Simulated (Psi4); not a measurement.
**C2H3BFN (SMILES FB1C=NC1) at BLYP/def2-SVP**

Aim: the vertical ionisation energy of C2H3BFN at BLYP/def2-SVP, from 2 runs. 

The calculation is run with Psi4 1.11.

**1. Starting point**

The species is C2H3BFN (8 atoms), meant as a singlet with charge 0. As SMILES, `FB1C=NC1`. The coordinates come from a PBE0-D4/def2-TZVP relaxation.

Bond lengths: F1–B2 1.312 Å, B2–C3 1.553 Å, C3–N4 1.291 Å, B2–C5 1.580 Å, N4–C5 1.510 Å, C3–H6 1.087 Å, C5–H7 1.093 Å, C5–H8 1.090 Å. Some angles: F1–B2–C3 135.6°, F1–B2–C5 135.3°, C3–B2–C5 86.1°, B2–C3–N4 90.7°, C3–N4–C5 99.2°, B2–C5–N4 82.2°, B2–C3–H6 145.8°, N4–C3–H6 122.6°, B2–C5–H7 120.5°, B2–C5–H8 118.9°.

**2. The energy at BLYP/def2-SVP**

The input, c2h3bfn.in:

```
memory 2200 MB

molecule molecule1 {
  0 1
  F
  B 1 R2
  C 2 R3 1 A3
  N 3 R4 2 A4 1 D4
  C 4 R5 3 A5 2 D5
  H 3 R6 4 A6 5 D6
  H 5 R7 4 A7 3 D7
  H 5 R8 7 A8 4 D8

  R2 = 1.311859
  R3 = 1.553241
  A3 = 135.61418
  R4 = 1.290611
  A4 = 90.66778
  D4 = 151.06682
  R5 = 1.510305
  A5 = 99.22961
  D5 = 11.08004
  R6 = 1.08709
  A6 = 122.5784
  D6 = -177.30916
  R7 = 1.092518
  A7 = 113.04483
  D7 = -130.87369
  R8 = 1.090386
  A8 = 109.00334
  D8 = 122.73864
  symmetry c1
}

set {
  basis def2-SVP
  puream true
  e_convergence 1e-09
  d_convergence 1e-08
  scf_type pk
  dft_radial_points 99
  dft_spherical_points 590
}

e = energy('blyp')
```

Run with:

```
$ psi4 c2h3bfn.in c2h3bfn.out -n 1
```

c2h3bfn.out:

```text
[...]
  Running in c1 symmetry.
[...]
  Nuclear repulsion =  145.302492501054076
[...]
  Multiplicity = 1
[...]
  Nalpha       = 18
  Nbeta        = 18
[...]
    Number of basis functions: 85
[...]
   @RKS iter   1:  -256.82913562650396   -6.28572e-04   9.47137e-03 ADIIS/DIIS
[...]
   @RKS iter  13:  -257.19027066077217   -8.29914e-12   5.19797e-09 DIIS
[...]
    Orbital Energies [Eh]
    ---------------------
    Doubly Occupied:
       1A    -24.316347     2A    -14.040974     3A     -9.953680
       4A     -9.936471     5A     -6.606137     6A     -1.098771
       7A     -0.859977     8A     -0.610979     9A     -0.511373
      10A     -0.476465    11A     -0.449346    12A     -0.418845
      13A     -0.409841    14A     -0.386722    15A     -0.362305
      16A     -0.282434    17A     -0.270379    18A     -0.213102
[...]
  @RKS Final Energy:  -257.19027066077217
   => Energetics <=
    Nuclear Repulsion Energy =            145.3024925010540755
    One-Electron Energy =                -638.6277121770990561
    Two-Electron Energy =                 269.4453701508070367
    DFT Exchange-Correlation Energy =     -33.3104211355341988
    Empirical Dispersion Energy =           0.0000000000000000
    VV10 Nonlocal Energy =                  0.0000000000000000
    Total Energy =                       -257.1902706607721711
[...]
 Multipole Moments:
 ------------------------------------------------------------------------------------
     Multipole            Electronic (a.u.)      Nuclear  (a.u.)        Total (a.u.)
 ------------------------------------------------------------------------------------
 L = 1.  Multiply by 2.5417464519 to convert [e a0] to [Debye]
 Dipole X            :         -0.9983847            0.7829571           -0.2154276
 Dipole Y            :         -0.9707356            1.0314399            0.0607043
 Dipole Z            :         -4.6326268            4.5216606           -0.1109662
 Magnitude           :                                                    0.2498151
[...]
```

Run time: 15 s. Hardware: 1 thread of Intel Xeon Platinum 8375C at 2.90GHz (Ice Lake), shared host; peak memory 1.2 GiB.

**3. The doublet cation, same level**

The input, input.inp:

```
memory 2.2 GB

molecule {
  1 2
  F      0.213200    -1.007300     1.918400
  B     -0.024100    -0.304800     0.836200
  C      0.319000     1.128500     0.345800
  N      0.303900     0.728600    -0.881200
  C     -0.301700    -0.640600    -0.682300
  H      0.656500     2.120900     0.633900
  H      0.257100    -1.432700    -1.186200
  H     -1.331600    -0.649700    -1.040300
  symmetry c1
  no_reorient
  no_com
}

set globals {
  basis def2-SVP
  reference uks
  puream true
  e_convergence 1e-09
  d_convergence 1e-08
  scf_type pk
  dft_radial_points 99
  dft_spherical_points 590
  maxiter 100
}

energy_value, wavefunction = energy('blyp', return_wfn=True)
oeprop(wavefunction, 'DIPOLE', 'MAYER_INDICES', 'WIBERG_LOWDIN_INDICES')
print_variables()
```

Run with:

```
$ psi4 -n 1 input.inp input.out
```

input.out:

```text
[...]
  Running in c1 symmetry.
[...]
  Nuclear repulsion =  145.302480494240513
[...]
  Multiplicity = 2
[...]
  Nalpha       = 18
  Nbeta        = 17
[...]
    Number of basis functions: 85
[...]
   @UKS iter   1:  -256.60488636224585    2.23620e-01   8.06495e-03 DIIS/ADIIS
[...]
   @UKS iter  16:  -256.83919741304351   -1.64846e-12   7.80629e-09 DIIS
[...]
   @S^2 Observed:                7.549167900E-01
[...]
    Orbital Energies [Eh]
    ---------------------
    Alpha Occupied:
       1A    -24.549667     2A    -14.392858     3A    -10.248645
       4A    -10.205267     5A     -6.885076     6A     -1.327461
       7A     -1.171583     8A     -0.885435     9A     -0.798766
      10A     -0.732364    11A     -0.704899    12A     -0.672850
      13A     -0.668320    14A     -0.624253    15A     -0.621786
      16A     -0.557156    17A     -0.546714    18A     -0.530131
    Alpha Virtual:
      19A     -0.375843    20A     -0.251748    21A     -0.172748
      22A     -0.153634    23A     -0.124800    24A     -0.108397
      25A     -0.082741    26A     -0.052022    27A     -0.016599
[...]
  @UKS Final Energy:  -256.83919741304351
   => Energetics <=
    Nuclear Repulsion Energy =            145.3024804942405126
    One-Electron Energy =                -629.0041457778313543
    Two-Electron Energy =                 259.8234354149296905
    DFT Exchange-Correlation Energy =     -32.9609675443823775
    Empirical Dispersion Energy =           0.0000000000000000
    VV10 Nonlocal Energy =                  0.0000000000000000
    Total Energy =                       -256.8391974130435074
  UHF NO Occupations:
  HONO-2 :   16  A 1.9995346
  HONO-1 :   17  A 1.9983041
[...]
 Multipole Moments:
 ------------------------------------------------------------------------------------
     Multipole            Electronic (a.u.)      Nuclear  (a.u.)        Total (a.u.)
 ------------------------------------------------------------------------------------
 L = 1.  Multiply by 2.5417464519 to convert [e a0] to [Debye]
 Dipole X            :         -6.8380179            6.8245569           -0.0134610
 Dipole Y            :          5.3748928           -4.7689129            0.6059799
 Dipole Z            :        -22.1678039           22.0466788           -0.1211251
 Magnitude           :                                                    0.6181134
[...]
```

Wall time 31 s (1 thread of Intel Xeon Platinum 8375C at 2.90GHz (Ice Lake), shared host); peak memory 1.2 GiB.

**4. What came out**

At BLYP/def2-SVP:

| quantity | value |
| --- | --- |
| singlet C2H3BFN: total energy | -257.19027 Eh |
| singlet C2H3BFN: dipole moment | 0.63 D |
| singlet C2H3BFN: HOMO energy | -5.80 eV |
| singlet C2H3BFN: LUMO energy | -2.52 eV |
| singlet C2H3BFN: HOMO–LUMO gap | 3.28 eV |
| doublet cation: total energy | -256.83920 Eh |
| doublet cation: HOMO energy (highest over α and β) | -14.26 eV |
| doublet cation: LUMO energy (lowest over α and β) | -13.27 eV |
| doublet cation: ⟨S²⟩ | 0.755 |
| vertical ionisation energy (to the doublet cation) | 9.553 eV |

What this shows: Removing an electron at fixed nuclei costs 9.55 eV (220 kcal/mol). The negative HOMO energy of the first species, 5.80 eV, lies 3.75 eV below that difference. With no_com the log's rotational constants are taken about the origin, not the centre of mass, so they aren't the molecule's.
